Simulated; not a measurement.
# Tl2B3: a trial structure relaxed, part 2 of 3

Where does Tl2B3 go from the start given, corundum type (R-3c, No. 167)?

DFT PBE, scalar-relativistic, plane waves, PAW. Earlier steps stand in the parts before.

## (4) Full relaxation

input.yaml reads:

```yaml
crystal:
  lattice:
    - [3.2554380966, 1.8795280614, 4.5898900808]
    - [-3.2554380966, 1.8795280614, 4.5898900808]
    - [0.0, -3.7590561228, 4.5898900808]
  atoms:
    - { symbol: Tl, position: [0.868765734, 0.868765734, 0.868765734] }
    - { symbol: Tl, position: [0.631234266, 0.631234266, 0.631234266] }
    - { symbol: Tl, position: [0.131234266, 0.131234266, 0.131234266] }
    - { symbol: Tl, position: [0.368765734, 0.368765734, 0.368765734] }
    - { symbol: B, position: [0.0524864748, 0.4475135252, 0.75] }
    - { symbol: B, position: [0.75, 0.0524864748, 0.4475135252] }
    - { symbol: B, position: [0.4475135252, 0.75, 0.0524864748] }
    - { symbol: B, position: [0.9475135252, 0.5524864748, 0.25] }
    - { symbol: B, position: [0.25, 0.9475135252, 0.5524864748] }
    - { symbol: B, position: [0.5524864748, 0.25, 0.9475135252] }
basis:
  ecutwfc: 420
kpoints:
  mp_grid: { grid: [6, 6, 6] }
hamiltonian:
  xc: pbe
scf:
  occupations: { method: gaussian, width: 0.1 }
output:
  forces: true
  stress: true
  eigenvalues: true
relax:
  adjacent_minimum: "off"
  f_tol: 0.01
  max_steps: 80
  cell: { stress_tol: 0.05 }
```

Started as:

```sh
dft run input.yaml --threads 1 --pin off --max-ram 2560MiB --backend cpu --events-out ev --progress --plain --runs-dir out
```

Output:

```text
Warning: RAYON_NUM_THREADS=1 ignored (pool sized by the plan → 1); use --threads N
Engine: dft, aarch64-unknown-linux-gnu
Pseudopotentials: kind: paw
Pseudopotential: Tl, paw, valence charge 13, recommended cutoff 420 eV (normal), Tl.paw
Pseudopotential: B, paw, valence charge 3, recommended cutoff 420 eV (normal), B.paw
Functional definition: PBE
  parameter kappa = 0.804
  parameter beta = 0.06672455060314922
  exchange = pbe_x(kappa = kappa, mu = beta*pi^2/3)
  correlation = pbe_c(beta = beta)
Crystal: 10 atoms, lattice volume = 168.505 Å³
Basis set: ecut = 420 eV, 3285 PW (Γ), exchange–correlation on 80×80×80 points (8 copies of the dense FFT grid, shifted against one another)
Bands: 45, of which v1, the nominal top of the filled ones, is band 35 counted from 1 (34 counted from 0)
Symmetry: 12 space group operations
Space group: R-3c (ITA 167), of the structure as read, at distance tolerance 5.5e-5 Å
k-points: 32 of 216
Non-local potential: Tl, projectors of the file, l = 0: 2, l = 1: 2, l = 2: 2, l = 3: 1
Non-local potential: B, projectors of the file, l = 0: 2, l = 1: 2, l = 2: 1
PAW form: soft (Blöchl's): semilocal exchange-correlation on the pseudo side does not see the compensation charge
PAW one-centre angular grid: Tl, 590 points (default); XC on 64 Gauss nodes
PAW one-centre angular grid: B, 110 points (default); XC on 64 Gauss nodes
Initial density: superposition of atomic densities (neutral atoms: chi_scale 0, normalization atom), corrected by the library's trained network
Initial wavefunctions: pseudopotential atomic-orbital guess
Functional: x = pbe(κ = 0.804, μ = 0.2195149727645171), c = pbe(β = 0.06672455060314922)
SCF iter   1: F=—  HF=-46692.674861 eV  |F-HF|=—  |Δ(HF+E_count)|=         —  Δρ=2.49e-3  dr2=9.00e-3  ethr=1.77e-3  ⟨swp⟩=5.6  Hψ=5390  notcnv=0
preconditioner: auto → Kerker (q_TF=auto, 2.357 Å⁻¹)  [metal: Δε(μ)=0.072 eV  Ē_g=10.542 eV  σ=0.100 eV  W_gap=0.38  n_scr=32 (ndim 8)  ℏωp=23.9 eV  f_vac=0.000  D(μ)=3.16/eV (n_scr^D=14)]
SCF iter   2: F=—  HF=-46692.677192 eV  |F-HF|=—  |Δ(HF+E_count)|=   2.33e-3  Δρ=1.45e-3  dr2=3.16e-3  ethr=1.29e-5  ⟨swp⟩=2.9  Hψ=2910  notcnv=0
SCF iter   3: F=—  HF=-46692.677630 eV  |F-HF|=—  |Δ(HF+E_count)|=   4.38e-4  Δρ=2.37e-4  dr2=1.39e-4  ethr=4.51e-6  ⟨swp⟩=3.0  Hψ=2572  notcnv=0
SCF iter   4: F=—  HF=-46692.677651 eV  |F-HF|=—  |Δ(HF+E_count)|=   2.15e-5  Δρ=7.38e-5  dr2=1.08e-5  ethr=1.98e-7  ⟨swp⟩=2.9  Hψ=2566  notcnv=0
SCF iter   5: F=—  HF=-46692.677684 eV  |F-HF|=—  |Δ(HF+E_count)|=   3.28e-5  Δρ=2.69e-5  dr2=1.54e-6  ethr=1.54e-8  ⟨swp⟩=2.8  Hψ=2687  notcnv=0
SCF iter   6: F=-46692.677685 eV  HF=-46692.677685 eV  |F-HF|=5.36e-9  |Δ(HF+E_count)|=   7.86e-7  Δρ=6.71e-6  dr2=8.06e-8  ethr=1.43e-10  ⟨swp⟩=6.9  Hψ=6436  notcnv=0
SCF 1 converged in 6 iterations: F = -46692.677685 eV  dr2 = 8.06e-8
relax step   1: F+E_penalty+E_count = -46692.67768498 eV  Δ(F+E_penalty+E_count) = +0.000e0 eV  max|allowed force component| = 5.394e-3 eV/Å  Δτ_max = 0.0000 Å  P = +0.104 GPa  Ω = 168.505 Å³  (6 SCF iters, dr2 threshold 1.00e-7 eV, accepted)
Crystal: 10 atoms, lattice volume = 168.428 Å³
Basis set: ecut = 420 eV, 3261 PW (Γ), exchange–correlation on 80×80×80 points (8 copies of the dense FFT grid, shifted against one another)
Initial density: handed on by an earlier stage of this run
Initial wavefunctions: those handed on with the density
iter 1 solved again at ethr=1.80e-7 eV; its pass at ethr=3.10e-3 eV (dr2=1.26e-4 eV) is discarded
SCF iter   1: F=—  HF=-46692.678373 eV  |F-HF|=—  |Δ(HF+E_count)|=         —  Δρ=2.99e-4  dr2=1.21e-4  ethr=1.80e-7  ⟨swp⟩=2.7  Hψ=7685  notcnv=0
preconditioner: auto → Kerker (q_TF=auto, 2.357 Å⁻¹)  [metal: Δε(μ)=0.063 eV  Ē_g=10.551 eV  σ=0.100 eV  W_gap=0.33  n_scr=32 (ndim 8)  ℏωp=23.9 eV  f_vac=0.000  D(μ)=3.39/eV (n_scr^D=14)]
SCF iter   2: F=—  HF=-46692.678399 eV  |F-HF|=—  |Δ(HF+E_count)|=   2.53e-5  Δρ=1.72e-4  dr2=3.75e-5  ethr=1.73e-7  ⟨swp⟩=1.0  Hψ=1440  notcnv=0
SCF iter   3: F=—  HF=-46692.678401 eV  |F-HF|=—  |Δ(HF+E_count)|=   2.31e-6  Δρ=2.74e-5  dr2=1.63e-6  ethr=5.36e-8  ⟨swp⟩=2.0  Hψ=1844  notcnv=0
SCF iter   4: F=—  HF=-46692.678401 eV  |F-HF|=—  |Δ(HF+E_count)|=   4.03e-7  Δρ=7.37e-6  dr2=1.89e-7  ethr=2.33e-9  ⟨swp⟩=2.7  Hψ=2461  notcnv=0
SCF iter   5: F=-46692.678401 eV  HF=-46692.678401 eV  |F-HF|=4.07e-10  |Δ(HF+E_count)|=   1.09e-8  Δρ=2.14e-6  dr2=9.00e-9  ethr=2.03e-10  ⟨swp⟩=4.2  Hψ=4442  notcnv=0
SCF 2 converged in 5 iterations: F = -46692.678401 eV  dr2 = 9.00e-9
relax step   2: F+E_penalty+E_count = -46692.67840144 eV  Δ(F+E_penalty+E_count) = -7.165e-4 eV  max|allowed force component| = 1.176e-2 eV/Å  Δτ_max = 0.0029 Å  P = +0.036 GPa  Ω = 168.428 Å³  energy of the carried Pulay correction = -2.367e-5 eV  (5 SCF iters, dr2 threshold 1.42e-7 eV, accepted)
Crystal: 10 atoms, lattice volume = 168.604 Å³
iter 1 solved again at ethr=6.55e-8 eV; its pass at ethr=3.10e-3 eV (dr2=4.59e-5 eV) is discarded
SCF iter   1: F=—  HF=-46692.678417 eV  |F-HF|=—  |Δ(HF+E_count)|=         —  Δρ=1.67e-4  dr2=2.81e-5  ethr=6.55e-8  ⟨swp⟩=3.1  Hψ=6646  notcnv=0
preconditioner: auto → Kerker (q_TF=auto, 2.356 Å⁻¹)  [metal: Δε(μ)=0.065 eV  Ē_g=10.543 eV  σ=0.100 eV  W_gap=0.34  n_scr=32 (ndim 8)  ℏωp=23.9 eV  f_vac=0.000  D(μ)=3.35/eV (n_scr^D=14)]
SCF iter   2: F=—  HF=-46692.678442 eV  |F-HF|=—  |Δ(HF+E_count)|=   2.45e-5  Δρ=9.28e-5  dr2=8.70e-6  ethr=4.01e-8  ⟨swp⟩=1.8  Hψ=1844  notcnv=0
SCF iter   3: F=—  HF=-46692.678441 eV  |F-HF|=—  |Δ(HF+E_count)|=   7.54e-7  Δρ=1.36e-5  dr2=2.91e-7  ethr=1.24e-8  ⟨swp⟩=2.0  Hψ=1821  notcnv=0
SCF iter   4: F=-46692.678441 eV  HF=-46692.678441 eV  |F-HF|=7.29e-9  |Δ(HF+E_count)|=   1.02e-8  Δρ=3.37e-6  dr2=2.31e-8  ethr=4.02e-11  ⟨swp⟩=3.8  Hψ=6628  notcnv=0
SCF 3 converged in 4 iterations: F = -46692.678441 eV  dr2 = 2.31e-8
relax step   3: F+E_penalty+E_count = -46692.67844097 eV  Δ(F+E_penalty+E_count) = -3.953e-5 eV  max|allowed force component| = 3.873e-3 eV/Å  Δτ_max = 0.0022 Å  P = -0.022 GPa  Ω = 168.604 Å³  energy of the carried Pulay correction = -1.148e-4 eV  (4 SCF iters, dr2 threshold 2.81e-8 eV, accepted)
Initial wavefunctions: pseudopotential atomic-orbital guess (no wavefunctions were taken with the density)
iter 1 solved again at ethr=2.88e-8 eV; its pass at ethr=3.10e-3 eV (dr2=2.02e-5 eV) is discarded
SCF iter   1: F=—  HF=-46692.678500 eV  |F-HF|=—  |Δ(HF+E_count)|=         —  Δρ=8.81e-6  dr2=3.47e-8  ethr=2.88e-8  ⟨swp⟩=3.2  Hψ=9507  notcnv=0
preconditioner: auto → Kerker (q_TF=auto, 2.356 Å⁻¹)  [metal: Δε(μ)=0.065 eV  Ē_g=10.541 eV  σ=0.100 eV  W_gap=0.34  n_scr=32 (ndim 8)  ℏωp=23.9 eV  f_vac=0.000  D(μ)=3.35/eV (n_scr^D=14)]
SCF iter   2: F=—  HF=-46692.678535 eV  |F-HF|=—  |Δ(HF+E_count)|=   3.50e-5  Δρ=4.92e-6  dr2=1.44e-8  ethr=4.95e-11  ⟨swp⟩=2.3  Hψ=2527  notcnv=0
SCF iter   3: F=—  HF=-46692.678535 eV  |F-HF|=—  |Δ(HF+E_count)|=   6.45e-8  Δρ=7.09e-7  dr2=1.04e-9  ethr=2.06e-11  ⟨swp⟩=2.0  Hψ=2017  notcnv=0
SCF iter   4: F=—  HF=-46692.678535 eV  |F-HF|=—  |Δ(HF+E_count)|=  6.55e-10  Δρ=3.37e-7  dr2=1.30e-10  ethr=1.48e-12  ⟨swp⟩=2.1  Hψ=2019  notcnv=0
SCF iter   5: F=-46692.678535 eV  HF=-46692.678535 eV  |F-HF|=1.46e-11  |Δ(HF+E_count)|=  2.76e-10  Δρ=4.60e-8  dr2=4.64e-12  ethr=1.00e-12  ⟨swp⟩=4.6  Hψ=4689  notcnv=0
SCF 4 converged in 5 iterations: F = -46692.678535 eV  dr2 = 4.64e-12
relax step   4: F+E_penalty+E_count = -46692.67853497 eV  Δ(F+E_penalty+E_count) = -9.399e-5 eV  max|allowed force component| = 3.828e-3 eV/Å  Δτ_max = 0.0000 Å  P = -0.022 GPa  Ω = 168.604 Å³  stress off target by 3.24e-2 GPa  SCF on the basis re-selected at this cell (its energy is not comparable with the rows above)  (5 SCF iters)
basis re-selected at this cell: Δ(F+E_penalty+E_count) = -9.399e-5 eV, ΔP = +0.000 GPa vs the last step (what re-selecting the basis moved, of the pressure what is left beyond the Pulay correction that the steps carried, after the strain that the cell walked since its last selection, with what the two solves' SCF thresholds leave and, on support functions, any second-order correction that the steps lacked; it is no measure of the basis error at this ecutwfc). This SCF's stress stands 3.24e-2 GPa from its target on what of the cell is left free (relax.cell.stress_tol is 5.00e-2 GPa) and its largest allowed force component is 3.83e-3 eV/Å (relax.f_tol is 1.00e-2 eV/Å): within both
SCF converged after 5 iterations
Free energy (F): -46692.678535 eV
Harris-Foulkes:  -46692.678535 eV  (|F-HF|=1.46e-11)
Internal energy: -46692.661793 eV  (E = F + TS)
E sigma→0 (E₀):  -46692.670164 eV
Entropy (-TS):   -0.016742 eV (-1.674 meV/atom)
Fermi energy:    9.046259 eV
--- Per-component energies (eV) ---
  E_band       = 41.888958
  E_kinetic    = 1580.246600
  E_local      = -3918.804734  (includes V_loc(G=0)·N_el)
  E_nonlocal   = 1350.214415
  E_hartree    = 1464.279499
  E_xc         = -1093.904701
  E_vxc        = -771.187728  (∫ρ·V_xc dr)
  E_paw        = -41140.358812  (= ΣΔE_a)
  E_vpaw       = -1127.138729  (= ΣTr[D̂ρ^β])
  E_aug_tail   = 0.000128  (compensation charges beyond the density's cutoff)
  E_ewald      = -4934.334188
  E_smearing   = -0.016742  (= −TS)
  E_closure    = 0.000000  (closes the sum)
  Σ components = -46692.678535   (vs F -46692.678535, Δ=0.00e0)
--- Forces (eV/Å), atoms counted from 1 ---
  atom   1  Tl     0.00000000     0.00000000    -0.00366578
  atom   2  Tl     0.00000000    -0.00000000     0.00366578
  atom   3  Tl    -0.00000000    -0.00000000     0.00366578
  atom   4  Tl    -0.00000000     0.00000000    -0.00366578
  atom   5  B     -0.00382767    -0.00000000     0.00000000
  atom   6  B      0.00191384    -0.00331486    -0.00000000
  atom   7  B      0.00191384     0.00331486     0.00000000
  atom   8  B      0.00382767     0.00000000    -0.00000000
  atom   9  B     -0.00191384     0.00331486     0.00000000
  atom  10  B     -0.00191384    -0.00331486     0.00000000
  max |Σ_I F_I| component: 2.60e-18 eV/Å
--- Stress (GPa, compression-positive) ---
       -0.016972      -0.000000       0.000000
       -0.000000      -0.016972      -0.000000
        0.000000      -0.000000      -0.032416
  P = ⅓ Tr σ = -0.0221 GPa (-0.221 kbar)
--- Band table (eV; the first three rows and the last of 32) ---
  k-point 0: bands = ["-2.9403", "-2.9403", "-2.7141", "-2.6660", "-2.6660", "-2.6293", "-2.6293", "-2.5629", "-2.4150", "-2.4150", "-2.3930", "-2.3930", "-2.3419", "-2.3212", "-2.3212", "-2.2990", "-2.2087", "-2.2087", "-2.1670", "-2.1670", "-2.0303", "1.8420", "2.3326", "3.0842", "3.0842", "4.1394", "4.1503", "4.1503", "4.3647", "5.7038", "5.7038", "6.5779", "6.7956", "7.6989", "7.6989", "10.1990", "10.1990", "11.0736", "11.0736", "12.1779", "12.1779", "12.2357", "12.2357", "12.4467", "12.8783"]
  k-point 1: bands = ["-2.9264", "-2.9212", "-2.7038", "-2.6894", "-2.6706", "-2.6376", "-2.6109", "-2.5499", "-2.4410", "-2.4357", "-2.4010", "-2.3805", "-2.3345", "-2.3246", "-2.2915", "-2.2166", "-2.2099", "-2.2014", "-2.1654", "-2.1477", "-2.0378", "1.2448", "2.1881", "2.9076", "3.3654", "3.8043", "4.1567", "4.3589", "4.5296", "6.0604", "6.0843", "6.6017", "7.1525", "8.1465", "8.2651", "9.1606", "9.5728", "11.0921", "11.1245", "11.4125", "12.0469", "12.1850", "12.3319", "12.5414", "13.5160"]
  k-point 2: bands = ["-2.8814", "-2.8709", "-2.7573", "-2.7136", "-2.6623", "-2.6421", "-2.5617", "-2.5511", "-2.4912", "-2.4712", "-2.3994", "-2.3773", "-2.3523", "-2.3272", "-2.2411", "-2.2125", "-2.2112", "-2.2034", "-2.1556", "-2.1050", "-1.6888", "0.1139", "2.1448", "2.5751", "3.5430", "3.8881", "4.1410", "4.5185", "4.6007", "6.1474", "7.0609", "7.3607", "7.8370", "8.0639", "8.6392", "9.1563", "9.4949", "10.0474", "11.0520", "11.0754", "11.4566", "11.9024", "12.1369", "12.2588", "13.7325"]
  k-point 31: bands = ["-2.7924", "-2.7924", "-2.7924", "-2.7924", "-2.5760", "-2.5760", "-2.5228", "-2.5228", "-2.5228", "-2.5228", "-2.3901", "-2.3901", "-2.3617", "-2.3617", "-2.3617", "-2.3617", "-2.1754", "-2.1754", "-2.1754", "-2.1754", "-0.4103", "-0.4103", "1.9489", "1.9489", "3.1177", "3.1177", "3.1177", "3.1177", "7.2918", "7.2918", "7.8310", "7.8310", "7.8310", "7.8310", "10.0305", "10.0305", "10.7567", "10.7567", "10.7567", "10.7567", "11.2612", "11.2612", "11.2612", "11.2612", "13.8468"]
--- Relaxed structure (3 steps of the walk, 3 accepted, 1 SCFs on fresh bases) ---
  F+E_penalty+E_count = -46692.67853497 eV   max|allowed force component| = 3.828e-3 eV/Å   (the final SCF, on the basis selected at the relaxed cell)
  cell:  # Å, volume = 168.6037 Å³
    - [3.2630595726698592, 1.8839283226627284, 4.571160762206663]
    - [-3.2630595726698592, 1.8839283226627284, 4.571160762206663]
    - [1.6740432503482917e-34, -3.7678566453254567, 4.571160762206663]
  atoms:
    - { symbol: Tl, position: [0.869010454324624, 0.869010454324624, 0.869010454324624] }
    - { symbol: Tl, position: [0.6309895456753758, 0.6309895456753758, 0.6309895456753758] }
    - { symbol: Tl, position: [0.13098954567537593, 0.13098954567537593, 0.13098954567537593] }
    - { symbol: Tl, position: [0.36901045432462404, 0.36901045432462404, 0.36901045432462404] }
    - { symbol: B, position: [0.05264139588803485, 0.44735860411196493, 0.7499999999999998] }
    - { symbol: B, position: [0.7499999999999998, 0.0526413958880349, 0.4473586041119648] }
    - { symbol: B, position: [0.44735860411196493, 0.75, 0.052641395888035014] }
    - { symbol: B, position: [0.9473586041119648, 0.5526413958880348, 0.25000000000000006] }
    - { symbol: B, position: [0.25, 0.9473586041119649, 0.5526413958880348] }
    - { symbol: B, position: [0.552641395888035, 0.25, 0.9473586041119648] }
```

Wall time 55 s (1 thread of Arm Neoverse V1, shared host); peak memory 0.49 GiB.

Relaxation path:

| step | energy from step 1 (eV/cell) | largest force component (eV/Å) | pressure (GPa) | volume (Å³) |
| --- | --- | --- | --- | --- |
| 1 | 0.0000 | 0.0054 | 0.10 | 168.50 |
| 2 | -0.0007 | 0.0118 | 0.04 | 168.43 |
| 3 | -0.0008 | 0.0039 | -0.02 | 168.60 |
| 4 | -0.0008 | 0.0038 | -0.02 | 168.60 |

Step 1 is the start. Step 4 repeats the geometry before it on a plane-wave basis chosen anew for that cell, so its energy need not be comparable with the rows above.

Lengths and angles in the start's conventional setting:

|  | before | after | change |
| --- | --- | --- | --- |
| a (Å) | 6.511 | 6.526 | +0.2 % |
| b (Å) | 6.511 | 6.526 | +0.2 % |
| c (Å) | 13.770 | 13.713 | -0.4 % |
| volume (Å³/atom) | 16.85 | 16.86 | +0.1 % |
| shortest distance (Å) | 2.371 | 2.374 | +0.1 % |
| space group (0.01 Å) | R-3c | R-3c | same |

The run keeps the 12 symmetry operations of the start, so it could not have lowered the symmetry.

[end of part 2 of 3]
